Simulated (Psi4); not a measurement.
**CAM-B3LYP/cc-pVTZ (sweep point 4) run of CH2BNO (BH2(NCO))**

What is the vertical ionisation energy of CH2BNO (BH2(NCO)) at CAM-B3LYP/cc-pVTZ (sweep point 4)? 

The calculation is run with Psi4 1.11.

4 further runs of the same task are left out: 4 set aside as unsound or not needed.

## (1) The molecule

CH2BNO has 6 atoms, charge 0, and is taken as a singlet. SMILES: `[H]B([H])N=C=O`. Geometry: relaxed at GFN2-xTB.

Bond lengths: B1–N4 1.385 Å, N4–C5 1.187 Å, C5–O6 1.156 Å, B1–H2 1.170 Å, B1–H3 1.170 Å. Angles: B1–N4–C5 177.1°, N4–C5–O6 179.4°, H2–B1–N4 118.5°, H3–B1–N4 118.2°, H2–B1–H3 123.3°.

## (2) A single-point energy at CAM-B3LYP/cc-pVTZ (sweep point 4)

The input, calc.dat:

```
memory 1.6 GB

molecule {
  B      0.548890     0.947870     0.000480
  H      1.716300     0.899820     0.062110
  H     -0.051350     1.951300    -0.035600
  N     -0.160020    -0.241430    -0.031680
  C     -0.739440    -1.277440    -0.009790
  O     -1.314390    -2.280120     0.014470
  units angstrom
  symmetry c1
}

set basis cc-pVTZ
set puream true
set scf_type pk
set dft_radial_points 50
set dft_spherical_points 194

result = energy("cam-b3lyp")
```

Command:

```console
psi4 -n 1 calc.dat calc.out
```

calc.out:

```text
[...]
  Running in c1 symmetry.
[...]
  Nuclear repulsion =   90.568182142461907
[...]
  Multiplicity = 1
[...]
  Nalpha       = 14
  Nbeta        = 14
[...]
    Number of basis functions: 148
[...]
   @RKS iter   1:  -193.95552372730418   -6.13020e-01   4.85407e-03 ADIIS/DIIS
[...]
   @RKS iter   8:  -194.13965945863001   -1.93750e-07   5.94688e-07 DIIS
[...]
    Orbital Energies [Eh]
    ---------------------
    Doubly Occupied:
       1A    -19.263856     2A    -14.424597     3A    -10.407742
       4A     -6.858890     5A     -1.213084     6A     -1.046437
       7A     -0.735243     8A     -0.596133     9A     -0.566298
      10A     -0.563076    11A     -0.516783    12A     -0.467665
      13A     -0.408022    14A     -0.354511
[...]
  @RKS Final Energy:  -194.13965945863001
   => Energetics <=
    Nuclear Repulsion Energy =             90.5681821424619073
    One-Electron Energy =                -441.7063083568110642
    Two-Electron Energy =                 175.7847790538717732
    DFT Exchange-Correlation Energy =     -18.7863122981526303
    Empirical Dispersion Energy =           0.0000000000000000
    VV10 Nonlocal Energy =                  0.0000000000000000
    Total Energy =                       -194.1396594586300068
[...]
 Multipole Moments:
 ------------------------------------------------------------------------------------
     Multipole            Electronic (a.u.)      Nuclear  (a.u.)        Total (a.u.)
 ------------------------------------------------------------------------------------
 L = 1.  Multiply by 2.5417464519 to convert [e a0] to [Debye]
 Dipole X            :         -1.2271585            1.4412050            0.2140465
 Dipole Y            :         -2.1052673            2.4611697            0.3559024
 Dipole Z            :         -0.0319171            0.0295501           -0.0023670
 Magnitude           :                                                    0.4153168
[...]
```

Run time: 35 s. Hardware: 1 thread of Intel Xeon Platinum 8375C at 2.90GHz (Ice Lake), shared host; peak memory 1.2 GiB.

## (3) The doublet cation

The input, ch2bno.in:

```
memory 1600 mb

molecule system {
  1 2
  B      0.548890     0.947870     0.000480
  H      1.716300     0.899820     0.062110
  H     -0.051350     1.951300    -0.035600
  N     -0.160020    -0.241430    -0.031680
  C     -0.739440    -1.277440    -0.009790
  O     -1.314390    -2.280120     0.014470
  symmetry c1
}

set reference uks
set puream true
set scf_type pk
set dft_radial_points 50
set dft_spherical_points 194
set maxiter 150

e_tot, wfn = energy("cam-b3lyp/cc-pVTZ", return_wfn=True)
print_variables()
```

Command:

```console
psi4 -n 1 ch2bno.in ch2bno.out
```

ch2bno.out:

```text
[...]
  Running in c1 symmetry.
[...]
  Nuclear repulsion =   90.568182142461907
[...]
  Multiplicity = 2
[...]
  Nalpha       = 14
  Nbeta        = 13
[...]
    Number of basis functions: 148
[...]
   @UKS iter   1:  -193.63899033211473   -2.96487e-01   3.63406e-03 DIIS/ADIIS
[...]
   @UKS iter  10:  -193.74158973137745   -9.11192e-07   8.82835e-07 DIIS
[...]
   @S^2 Observed:                7.667993754E-01
[...]
    Orbital Energies [Eh]
    ---------------------
    Alpha Occupied:
       1A    -19.575537     2A    -14.753171     3A    -10.694284
       4A     -7.130238     5A     -1.502927     6A     -1.360970
       7A     -1.026770     8A     -0.872094     9A     -0.863634
      10A     -0.842096    11A     -0.785610    12A     -0.756872
      13A     -0.696175    14A     -0.656102
    Alpha Virtual:
      15A     -0.273241    16A     -0.182369    17A     -0.130946
      18A     -0.125815    19A     -0.048631    20A     -0.029531
      21A     -0.017865    22A     -0.000852    23A      0.026401
      24A      0.031582    25A      0.075060    26A      0.118142
[...]
  @UKS Final Energy:  -193.74158973137745
   => Energetics <=
    Nuclear Repulsion Energy =             90.5681821424619073
    One-Electron Energy =                -433.7696818765768967
    Two-Electron Energy =                 168.0091998746844411
    DFT Exchange-Correlation Energy =     -18.5492898719469217
    Empirical Dispersion Energy =           0.0000000000000000
    VV10 Nonlocal Energy =                  0.0000000000000000
    Total Energy =                       -193.7415897313774451
[...]
 Multipole Moments:
 ------------------------------------------------------------------------------------
     Multipole            Electronic (a.u.)      Nuclear  (a.u.)        Total (a.u.)
 ------------------------------------------------------------------------------------
 L = 1.  Multiply by 2.5417464519 to convert [e a0] to [Debye]
 Dipole X            :         -0.6744449            1.4412050            0.7667602
 Dipole Y            :         -1.1513752            2.4611697            1.3097945
 Dipole Z            :         -0.0249711            0.0295501            0.0045790
 Magnitude           :                                                    1.5177298
[...]
```

Wall time 49 s (1 thread of Intel Xeon Platinum 8375C at 2.90GHz (Ice Lake), shared host); peak memory 1.2 GiB.

## (4) Summary of results

At CAM-B3LYP/cc-pVTZ (sweep point 4):

| quantity | value |
| --- | --- |
| singlet CH2BNO: total energy | -194.13966 Eh |
| singlet CH2BNO: dipole moment | 1.06 D |
| singlet CH2BNO: HOMO energy | -9.65 eV |
| singlet CH2BNO: LUMO energy | -0.77 eV |
| singlet CH2BNO: HOMO–LUMO gap | 8.88 eV |
| doublet cation: total energy | -193.74159 Eh |
| doublet cation: HOMO energy (highest over α and β) | -17.85 eV |
| doublet cation: LUMO energy (lowest over α and β) | -12.03 eV |
| doublet cation: ⟨S²⟩ | 0.767 |
| vertical ionisation energy (to the doublet cation) | 10.832 eV |

**Reading.** Removing an electron at fixed nuclei costs 10.83 eV (250 kcal/mol). −ε(HOMO) before ionisation, 9.65 eV, is 1.19 eV below this ionisation energy.
